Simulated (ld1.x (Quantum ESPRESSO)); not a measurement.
# A TM potential for Ba, from input to tests

Aim: build the potential from the settings below, then test how well it stands in for the atom: other configurations, scattering, ghost states and the plane-wave cutoff that it needs.

Method: ld1.x (Quantum ESPRESSO) 7.5, PBEsol, scalar-relativistic.

**1. The atom and the settings**

The settings as typed:

```
element                 : barium (Ba, Z = 56)
type                    : norm-conserving Troullier–Martins (Kleinman–Bylander form)
frozen core             : [Xe]
valence charge          : 2
reference configuration : 5d0 6s2 6p0
partial waves           : 6p (bound, empty): rc 3.65 bohr; 5d (bound, empty): rc 3.15 bohr; 6s (bound): rc 3.60 bohr
local potential         : the s channel
core correction         : Bessel-smoothed model core inside 2.75 bohr
```

The outer shells as boxes (Hund's rule for the drawing; the calculation is spin-unpolarised):

```
[Xe] core
5d [  ][  ][  ][  ][  ]
6s [↑↓]
6p [  ][  ][  ]
```

**2. Generation**

The input, Ba.in:

```
 &input
   title='Ba', zed=56., rel=1, dft='PBESOL', iswitch=3,
   config='[Xe] 5d0 6s2 6p0',
   nld=3, rlderiv=3.95, eminld=-2.0, emaxld=5.0, deld=0.02
 /
 &inputp
   pseudotype=2, tm=.true., lloc=0,
   nlcc=.true., new_core_ps=.true., rcore=2.75,
   file_pseudopw='Ba.UPF', file_wfcaegen='ae.wfc', file_wfcncgen='nc.wfc', file_beta='beta', file_chi='chi'
 /
3
6P  2  1   0.00   0.00  3.65  3.65  0.0
5D  3  2   0.00   0.00  3.15  3.15  0.0
6S  1  0   2.00   0.00  3.60  3.60  0.0
 &test
   configts(1)='5d0 6s2 6p0'
 /
```

The run is started by

```
$ ld1.x < Ba.in > Ba.out
```

What the program wrote to Ba.out (without the banner and most projector matrices):

```text
     Program LD1 v.7.5
     --------------------------- All-electron run ----------------------------

     Ba
     scalar relativistic calculation

     atomic number is 56.00
     dft =PBESOL   lsd =0 sic =0 latt =0  beta=0.20 tr2=1.0E-14
     Exchange-correlation= PBESOL
                           (   1   4  10   8   0   0   0)
     mesh =1251 r(mesh) =  99.44933 a.u. xmin = -7.00 dx = 0.01250
     1 Ry =  13.60569312 eV, c = 137.03599908

     n l     nl                  e(Ry)          e(Ha)          e(eV)
     1 0     1S 1( 2.00)     -2737.2946     -1368.6473    -37242.7898
     2 0     2S 1( 2.00)      -432.6795      -216.3397     -5886.9044
     2 1     2P 1( 6.00)      -388.0417      -194.0208     -5279.5762
     3 0     3S 1( 2.00)       -91.3165       -45.6583     -1242.4245
     3 1     3P 1( 6.00)       -77.0084       -38.5042     -1047.7523
     4 0     4S 1( 2.00)       -17.9031        -8.9516      -243.5845
     4 1     4P 1( 6.00)       -13.2869        -6.6435      -180.7778
     3 2     3D 1(10.00)       -56.2159       -28.1079      -764.8561
     5 0     5S 1( 2.00)        -2.4771        -1.2386       -33.7033
     5 1     5P 1( 6.00)        -1.3775        -0.6887       -18.7413
     4 2     4D 1(10.00)        -6.5862        -3.2931       -89.6093
     5 2     5D 1( 0.00)        -0.1491        -0.0745        -2.0282
     6 0     6S 1( 2.00)        -0.2386        -0.1193        -3.2466
     6 1     6P 1( 0.00)        -0.0904        -0.0452        -1.2294

     final scf error:  1.0E-14 reached in  25 iterations

     Etot =  -16264.727133 Ry,   -8132.363567 Ha, -221292.886106 eV

     Ekin =   17169.493435 Ry,    8584.746717 Ha,  233602.858751 eV
     Encl =  -39362.846359 Ry,  -19681.423179 Ha, -535558.808002 eV
     Eh   =    6317.105718 Ry,    3158.552859 Ha,   85948.601827 eV
     Exc  =    -388.479928 Ry,    -194.239964 Ha,   -5285.538681 eV

     normalization and overlap integrals

     s(1S/1S) =  1.000000  <r> =   0.0256  <r2> =    0.0009  r(max) =   0.0164
     s(2S/2S) =  1.000000  <r> =   0.1098  <r2> =    0.0142  r(max) =   0.0930
     s(2P/2P) =  1.000000  <r> =   0.0962  <r2> =    0.0113  r(max) =   0.0742
     s(3S/3S) =  1.000000  <r> =   0.2921  <r2> =    0.0975  r(max) =   0.2657
     s(3P/3P) =  1.000000  <r> =   0.2901  <r2> =    0.0975  r(max) =   0.2591
     s(4S/4S) =  1.000000  <r> =   0.6741  <r2> =    0.5127  r(max) =   0.6217
     s(4P/4P) =  1.000000  <r> =   0.7158  <r2> =    0.5827  r(max) =   0.6535
     s(3D/3D) =  1.000000  <r> =   0.2667  <r2> =    0.0839  r(max) =   0.2148
     s(5S/5S) =  1.000000  <r> =   1.6374  <r2> =    3.0154  r(max) =   1.4728
     s(5P/5P) =  1.000000  <r> =   1.9200  <r2> =    4.1879  r(max) =   1.6689
     s(4D/4D) =  1.000000  <r> =   0.8007  <r2> =    0.7451  r(max) =   0.6957
     s(5D/5D) =  1.000000  <r> =   3.5499  <r2> =   15.4255  r(max) =   2.4897
     s(6S/6S) =  1.000000  <r> =   4.7654  <r2> =   25.6518  r(max) =   4.1564
     s(6P/6P) =  1.000000  <r> =   6.3770  <r2> =   46.3946  r(max) =   5.4040

     ------------------------ End of All-electron run ------------------------

     --------------------- Generating NC pseudopotential ---------------------

      Generating local pot.: lloc=0, matching radius rcloc =   3.6000

      Computing core charge for nlcc:

       r > 2.75 : true rho core
      Core charge pseudized with two Bessel functions
      Integrated core pseudo-charge :  10.27

      Wfc   6P  rcut= 3.668  Using Troullier-Martins method

      Wfc   5D  rcut= 3.157  Using Troullier-Martins method

     ------------------- End of pseudopotential generation -------------------

     [... the all-electron block is printed once more ...]


     Computing logarithmic derivative in   3.92913
     Computing logarithmic derivative in   3.92913
     Computing the partial wave expansion
       no projector for channel:   0
     R is outside the sphere for l=    1 j= 0.00
     R is outside the sphere for l=    2 j= 0.00

     ---------------------- Testing the pseudopotential ----------------------

     Ba
     scalar relativistic calculation

     atomic number is 56.00   valence charge is  2.00
     dft =PBESOL   lsd =0 sic =0 latt =0  beta=0.20 tr2=1.0E-14
     mesh =1251 r(mesh) =  99.44933 xmin = -7.00 dx = 0.01250

     n l     nl             e AE (Ry)        e PS (Ry)    De AE-PS (Ry)
     3 2     5D   1( 0.00)       -0.14907       -0.14907       -0.00000
     1 0     6S   1( 2.00)       -0.23862       -0.23862        0.00000
     2 1     6P   1( 0.00)       -0.09036       -0.09036       -0.00000

     eps = 1.8E-15  iter =  9

     Etot =  -16264.727133 Ry,   -8132.363567 Ha, -221292.886106 eV
     Etotps =   -10.598574 Ry,      -5.299287 Ha,    -144.200943 eV

     Ekin =       0.246108 Ry,       0.123054 Ha,       3.348471 eV
     Encl =      -1.545054 Ry,      -0.772527 Ha,     -21.021525 eV
     Ehrt =       0.754723 Ry,       0.377362 Ha,      10.268533 eV
     Ecxc =     -10.054352 Ry,      -5.027176 Ha,    -136.796422 eV
     (Ecc =      -9.469216 Ry,      -4.734608 Ha,    -128.835243 eV)

     ---------------------- End of pseudopotential test ----------------------
```

It took 1.2 s on 1 thread of Neoverse-V2, shared host. This counts the later configuration tests of the new file too.

All-electron and pseudo partial waves u(r) = r·R(r), from the program's wave files:

```
r (bohr)    6s AE   6s PS
   0.182  -0.0877  0.0106
   0.365   0.0458  0.0216
   0.548   0.1491  0.0332
   0.730   0.0412  0.0457
   0.912  -0.1109  0.0595
   1.095  -0.2129  0.0751
   1.277  -0.2447  0.0926
   1.460  -0.2191  0.1129
   1.642  -0.1555  0.1361
   1.825  -0.0709  0.1630
   2.007   0.0208  0.1937
   2.190   0.1117  0.2285
   2.372   0.1953  0.2668
   2.555   0.2697  0.3081
   2.738   0.3333  0.3507
   2.920   0.3858  0.3920
   3.102   0.4282  0.4297
   3.285   0.4617  0.4619
   3.468   0.4869  0.4869
   3.650   0.5047  0.5047
   3.832   0.5161  0.5161
   4.015   0.5218  0.5218
   4.198   0.5226  0.5226
   4.380   0.5190  0.5190
   4.562   0.5117  0.5117
   4.745   0.5013  0.5013
```

**3. Transferability test**

The input, Ba.test.in:

```
 &input
   title='Ba', zed=56., rel=1, dft='PBESOL', iswitch=2,
   config='[Xe] 5d0 6s2 6p0'
 /
 &test
   file_pseudo='Ba.UPF', nconf=8,
   configts(1)='5d0 6s2 6p0',
   configts(2)='5d0 6s1 6p0',
   configts(3)='5d0 6s1.5 6p0',
   configts(4)='5d0 6s1 6p1',
   configts(5)='5d0.5 6s1.5 6p0',
   configts(6)='5d0 6s0 6p1',
   configts(7)='5d1 6s1 6p0',
   configts(8)='5d0 6s0 6p2'
 /
```

The run is started by

```
$ ld1.x < Ba.test.in > Ba.test.out
```

Ba.test.out, the pseudopotential blocks:

```text
     ---------------------- Testing the pseudopotential ----------------------

     Ba
     scalar relativistic calculation

     atomic number is 56.00   valence charge is  2.00
     dft =PBESOL   lsd =0 sic =0 latt =0  beta=0.20 tr2=1.0E-14
     mesh =1251 r(mesh) =  99.44933 xmin = -7.00 dx = 0.01250

     n l     nl             e AE (Ry)        e PS (Ry)    De AE-PS (Ry)
     3 2     5D   1( 0.00)       -0.14907       -0.14907       -0.00000
     1 0     6S   1( 2.00)       -0.23862       -0.23862        0.00000
     2 1     6P   1( 0.00)       -0.09036       -0.09036       -0.00000

     eps = 4.8E-15  iter =  9

     Etot =  -16264.727133 Ry,   -8132.363567 Ha, -221292.886106 eV
     Etotps =   -10.598574 Ry,      -5.299287 Ha,    -144.200943 eV

     Ekin =       0.246108 Ry,       0.123054 Ha,       3.348471 eV
     Encl =      -1.545054 Ry,      -0.772527 Ha,     -21.021525 eV
     Ehrt =       0.754723 Ry,       0.377362 Ha,      10.268533 eV
     Ecxc =     -10.054352 Ry,      -5.027176 Ha,    -136.796422 eV
     (Ecc =      -9.469216 Ry,      -4.734608 Ha,    -128.835243 eV)

     ---------------------- End of pseudopotential test ----------------------

     ---------------------- Testing the pseudopotential ----------------------

     Ba
     scalar relativistic calculation

     atomic number is 56.00   valence charge is  2.00
     dft =PBESOL   lsd =0 sic =0 latt =0  beta=0.20 tr2=1.0E-14
     mesh =1251 r(mesh) =  99.44933 xmin = -7.00 dx = 0.01250

     n l     nl             e AE (Ry)        e PS (Ry)    De AE-PS (Ry)
     3 2     5D   1( 0.00)       -0.52036       -0.52285        0.00249
     1 0     6S   1( 1.00)       -0.55767       -0.55928        0.00160
     2 1     6P   1( 0.00)       -0.36494       -0.36597        0.00104

     eps = 3.1E-15  iter =  6

     Etot =  -16264.331620 Ry,   -8132.165810 Ha, -221287.504874 eV
     Etotps =   -10.202559 Ry,      -5.101279 Ha,    -138.812881 eV
     dEtot_ae =       0.395513 Ry
     dEtot_ps =       0.396015 Ry,   Delta E=      -0.000502 Ry

     Ekin =       0.153581 Ry,       0.076791 Ha,       2.089582 eV
     Encl =      -0.786140 Ry,      -0.393070 Ha,     -10.695980 eV
     Ehrt =       0.208668 Ry,       0.104334 Ha,       2.839073 eV
     Ecxc =      -9.778668 Ry,      -4.889334 Ha,    -133.045556 eV
     (Ecc =      -9.469216 Ry,      -4.734608 Ha,    -128.835243 eV)

     ---------------------- End of pseudopotential test ----------------------

     ---------------------- Testing the pseudopotential ----------------------

     Ba
     scalar relativistic calculation

     atomic number is 56.00   valence charge is  2.00
     dft =PBESOL   lsd =0 sic =0 latt =0  beta=0.20 tr2=1.0E-14
     mesh =1251 r(mesh) =  99.44933 xmin = -7.00 dx = 0.01250

     n l     nl             e AE (Ry)        e PS (Ry)    De AE-PS (Ry)
     3 2     5D   1( 0.00)       -0.32696       -0.32758        0.00062
     1 0     6S   1( 1.50)       -0.39427       -0.39456        0.00029
     2 1     6P   1( 0.00)       -0.22347       -0.22351        0.00003

     eps = 5.7E-15  iter = 10

     Etot =  -16264.569351 Ry,   -8132.284676 Ha, -221290.739369 eV
     Etotps =   -10.440725 Ry,      -5.220362 Ha,    -142.053294 eV
     dEtot_ae =       0.157782 Ry
     dEtot_ps =       0.157849 Ry,   Delta E=      -0.000067 Ry

     Ekin =       0.208264 Ry,       0.104132 Ha,       2.833580 eV
     Encl =      -1.175073 Ry,      -0.587537 Ha,     -15.987684 eV
     Ehrt =       0.447428 Ry,       0.223714 Ha,       6.087574 eV
     Ecxc =      -9.921344 Ry,      -4.960672 Ha,    -134.986764 eV
     (Ecc =      -9.469216 Ry,      -4.734608 Ha,    -128.835243 eV)

     ---------------------- End of pseudopotential test ----------------------

     ---------------------- Testing the pseudopotential ----------------------

     Ba
     scalar relativistic calculation

     atomic number is 56.00   valence charge is  2.00
     dft =PBESOL   lsd =0 sic =0 latt =0  beta=0.20 tr2=1.0E-14
     mesh =1251 r(mesh) =  99.44933 xmin = -7.00 dx = 0.01250

     n l     nl             e AE (Ry)        e PS (Ry)    De AE-PS (Ry)
     3 2     5D   1( 0.00)       -0.20863       -0.21012        0.00149
     1 0     6S   1( 1.00)       -0.28066       -0.28125        0.00059
     2 1     6P   1( 1.00)       -0.12754       -0.12735       -0.00020

     eps = 9.3E-15  iter = 10

     Etot =  -16264.576476 Ry,   -8132.288238 Ha, -221290.836304 eV
     Etotps =   -10.447529 Ry,      -5.223765 Ha,    -142.145876 eV
     dEtot_ae =       0.150658 Ry
     dEtot_ps =       0.151045 Ry,   Delta E=      -0.000387 Ry

     Ekin =       0.305208 Ry,       0.152604 Ha,       4.152569 eV
     Encl =      -1.422708 Ry,      -0.711354 Ha,     -19.356926 eV
     Ehrt =       0.663728 Ry,       0.331864 Ha,       9.030474 eV
     Ecxc =      -9.978312 Ry,      -4.989156 Ha,    -135.761852 eV
     (Ecc =      -9.469216 Ry,      -4.734608 Ha,    -128.835243 eV)
     Epseu=      -0.015445 Ry,      -0.007723 Ha,      -0.210141 eV

     ---------------------- End of pseudopotential test ----------------------

     ---------------------- Testing the pseudopotential ----------------------

     Ba
     scalar relativistic calculation

     atomic number is 56.00   valence charge is  2.00
     dft =PBESOL   lsd =0 sic =0 latt =0  beta=0.20 tr2=1.0E-14
     mesh =1251 r(mesh) =  99.44933 xmin = -7.00 dx = 0.01250

     n l     nl             e AE (Ry)        e PS (Ry)    De AE-PS (Ry)
     3 2     5D   1( 0.50)       -0.12201       -0.11870       -0.00331
     1 0     6S   1( 1.50)       -0.22111       -0.22139        0.00028
     2 1     6P   1( 0.00)       -0.08073       -0.08133        0.00060

     eps = 2.5E-15  iter = 10

     Etot =  -16264.679953 Ry,   -8132.339976 Ha, -221292.244184 eV
     Etotps =   -10.550356 Ry,      -5.275178 Ha,    -143.544912 eV
     dEtot_ae =       0.047180 Ry
     dEtot_ps =       0.048217 Ry,   Delta E=      -0.001037 Ry

     Ekin =       0.678421 Ry,       0.339211 Ha,       9.230394 eV
     Encl =      -1.397532 Ry,      -0.698766 Ha,     -19.014386 eV
     Ehrt =       0.780911 Ry,       0.390455 Ha,      10.624831 eV
     Ecxc =     -10.142833 Ry,      -5.071416 Ha,    -138.000272 eV
     (Ecc =      -9.469216 Ry,      -4.734608 Ha,    -128.835243 eV)
     Epseu=      -0.469324 Ry,      -0.234662 Ha,      -6.385478 eV

     ---------------------- End of pseudopotential test ----------------------

     ---------------------- Testing the pseudopotential ----------------------

     Ba
     scalar relativistic calculation

     atomic number is 56.00   valence charge is  2.00
     dft =PBESOL   lsd =0 sic =0 latt =0  beta=0.20 tr2=1.0E-14
     mesh =1251 r(mesh) =  99.44933 xmin = -7.00 dx = 0.01250

     n l     nl             e AE (Ry)        e PS (Ry)    De AE-PS (Ry)
     3 2     5D   1( 0.00)       -0.57626       -0.58038        0.00412
     1 0     6S   1( 0.00)       -0.59720       -0.59996        0.00276
     2 1     6P   1( 1.00)       -0.40792       -0.40878        0.00087

     eps = 7.0E-16  iter =  9

     Etot =  -16264.140774 Ry,   -8132.070387 Ha, -221284.908281 eV
     Etotps =   -10.010441 Ry,      -5.005221 Ha,    -136.198992 eV
     dEtot_ae =       0.586359 Ry
     dEtot_ps =       0.588133 Ry,   Delta E=      -0.001773 Ry

     Ekin =       0.244371 Ry,       0.122185 Ha,       3.324831 eV
     Encl =      -0.694770 Ry,      -0.347385 Ha,      -9.452828 eV
     Ehrt =       0.169100 Ry,       0.084550 Ha,       2.300718 eV
     Ecxc =      -9.706775 Ry,      -4.853388 Ha,    -132.067406 eV
     (Ecc =      -9.469216 Ry,      -4.734608 Ha,    -128.835243 eV)
     Epseu=      -0.022366 Ry,      -0.011183 Ha,      -0.304307 eV

     ---------------------- End of pseudopotential test ----------------------

     ---------------------- Testing the pseudopotential ----------------------

     Ba
     scalar relativistic calculation

     atomic number is 56.00   valence charge is  2.00
     dft =PBESOL   lsd =0 sic =0 latt =0  beta=0.20 tr2=1.0E-14
     mesh =1251 r(mesh) =  99.44933 xmin = -7.00 dx = 0.01250

     n l     nl             e AE (Ry)        e PS (Ry)    De AE-PS (Ry)
     3 2     5D   1( 1.00)       -0.09983       -0.09569       -0.00414
     1 0     6S   1( 1.00)       -0.20616       -0.20783        0.00167
     2 1     6P   1( 0.00)       -0.07300       -0.07497        0.00197

     eps = 7.2E-15  iter = 10

     Etot =  -16264.628568 Ry,   -8132.314284 Ha, -221291.545056 eV
     Etotps =   -10.496503 Ry,      -5.248252 Ha,    -142.812199 eV
     dEtot_ae =       0.098565 Ry
     dEtot_ps =       0.102071 Ry,   Delta E=      -0.003505 Ry

     Ekin =       1.043461 Ry,       0.521731 Ha,      14.197013 eV
     Encl =      -1.273823 Ry,      -0.636912 Ha,     -17.331245 eV
     Ehrt =       0.805944 Ry,       0.402972 Ha,      10.965427 eV
     Ecxc =     -10.216558 Ry,      -5.108279 Ha,    -139.003346 eV
     (Ecc =      -9.469216 Ry,      -4.734608 Ha,    -128.835243 eV)
     Epseu=      -0.855528 Ry,      -0.427764 Ha,     -11.640048 eV

     ---------------------- End of pseudopotential test ----------------------

     ---------------------- Testing the pseudopotential ----------------------

     Ba
     scalar relativistic calculation

     atomic number is 56.00   valence charge is  2.00
     dft =PBESOL   lsd =0 sic =0 latt =0  beta=0.20 tr2=1.0E-14
     mesh =1251 r(mesh) =  99.44933 xmin = -7.00 dx = 0.01250

     n l     nl             e AE (Ry)        e PS (Ry)    De AE-PS (Ry)
     3 2     5D   1( 0.00)       -0.26248       -0.26551        0.00302
     1 0     6S   1( 0.00)       -0.31543       -0.31684        0.00141
     2 1     6P   1( 2.00)       -0.15675       -0.15656       -0.00019

     eps = 1.2E-15  iter =  9

     Etot =  -16264.420675 Ry,   -8132.210338 Ha, -221288.716527 eV
     Etotps =   -10.290529 Ry,      -5.145264 Ha,    -140.009777 eV
     dEtot_ae =       0.306458 Ry
     dEtot_ps =       0.308045 Ry,   Delta E=      -0.001587 Ry

     Ekin =       0.381770 Ry,       0.190885 Ha,       5.194245 eV
     Encl =      -1.321131 Ry,      -0.660566 Ha,     -17.974907 eV
     Ehrt =       0.601880 Ry,       0.300940 Ha,       8.188996 eV
     Ecxc =      -9.920509 Ry,      -4.960255 Ha,    -134.975401 eV
     (Ecc =      -9.469216 Ry,      -4.734608 Ha,    -128.835243 eV)
     Epseu=      -0.032539 Ry,      -0.016269 Ha,      -0.442710 eV

     ---------------------- End of pseudopotential test ----------------------
```

The tests as a table, with energies relative to 5d0 6s2 6p0.

```tsv
valence configuration	charge	ΔE all-electron (eV)	error AE − PS (meV)
5d0 6s1 6p0	+1	5.381	-6.8
5d0 6s1.5 6p0	+0.5	2.147	-0.9
5d0 6s1 6p1	0	2.050	-5.3
5d0.5 6s1.5 6p0	0	0.642	-14
5d0 6s0 6p1	+1	7.978	-24
5d1 6s1 6p0	0	1.341	-48
5d0 6s0 6p2	0	4.170	-22
```

**4. Logarithmic derivatives**

Taken from the files of the generation run. The phase is arctan(r·u′/u) with u = r·R, unwrapped, with energies in Ry. A pole is an energy at which the radial function vanishes at the test radius. The pseudo phase is shifted by a multiple of π to meet the all-electron one at the reference energy. Levels narrower than the energy grid can be missing from the poles. The last column is the largest difference on the grid between −1 and +1 Ry.

```tsv
channel	radius (bohr)	reference (Ry)	poles AE	poles PS	window around the reference with phases within 0.05 rad (Ry)	largest difference near zero (rad)
s	3.93	-0.24	1.03	0.80, 2.71	below 0.8	0.057
p	3.93	-0.09	-1.33, 1.79	1.31	-1.0 to 0.2	0.206
d	3.93	-0.15	0.22, 3.22	0.24, 4.39	below 0.7	0.076
```

Phases (rad) along the scan:

```
E (Ry)    p AE    p PS    d AE    d PS
 -2.00   1.353  -1.753   1.383   1.384
 -1.52   1.159  -1.780   1.351   1.353
 -1.04  -1.771  -1.823   1.290   1.294
 -0.56  -1.890  -1.905   1.106   1.114
 -0.08  -2.152  -2.152  -1.100  -1.098
  0.40  -3.541  -3.747  -1.666  -1.645
  0.88  -4.447  -4.560  -1.874  -1.798
  1.36  -4.634  -4.725  -2.564  -2.035
  1.84  -4.720  -4.819  -4.259  -3.050
  2.32  -4.786  -4.921  -4.558  -4.260
  2.80  -4.864  -5.115  -4.659  -4.514
  3.28  -5.020  -5.883  -4.719  -4.610
  3.76  -5.862  -7.264  -4.770  -4.664
  4.24  -7.451  -7.588  -4.831  -4.702
  4.72  -7.685  -7.699  -4.943  -4.734
```

**5. Cutoff and ghost test in a Bessel basis**

A separate test, outside the generator: the pseudo-atom's Hamiltonian at the reference potential is diagonalised in spherical Bessel functions j_l(qr) that vanish at 20 bohr, with q² up to the cutoff.

All-electron valence levels (Ry): 6p -0.0904, 5d -0.1491, 6s -0.2386. The lowest levels of each channel (Ry) by cutoff; the last column sums, over occupied levels, occupation times the distance from the level at 400 Ry. A positive value at high cutoff is not a bound level.

```
cutoff (Ry)     p #1     p #2     d #1     s #1    f #1  Σ f·Δε (mRy)
          6  -7.6839  -0.0835  -0.1150  -0.2382  0.0852           0.9
          8  -9.2380  -0.0888  -0.1432  -0.2384  0.0852           0.4
         10  -9.6522  -0.0899  -0.1479  -0.2385  0.0852           0.2
        400  -9.9324  -0.0903  -0.1491  -0.2386  0.0852           0.0
```

The sum stays within 10 mRy from 6 Ry or less and within 1 mRy from 6 Ry or less. The sum leaves out empty levels, which can need more. Ghost test: ghost state, bound below the all-electron valence or empty levels of the same l: p at -135.1 eV.

**6. Outcome**

```
                                                quantity                          value
               cutoffs for 10 and 1 mRy, occupied levels  6 Ry or less and 6 Ry or less
                                            bound ghosts                p at -135.14 eV
                            largest test error (AE − PS)       -48 meV, for 5d1 6s1 6p0
largest phase difference near zero energy, channels read                      0.206 rad
```

A bound ghost (p) makes it unfit for use: electrons can fall into a state that the atom doesn't have. By total energies transferability is fair: the largest error is 48 meV on 1.3 eV, for 5d1 6s1 6p0. By its cutoff, 6 Ry or less for the looser tolerance, it is soft on the atom at that tolerance. That counts occupied waves only; other projectors can need more. Near zero energy the largest phase difference among the channels read is 0.21 rad, in the p channel.
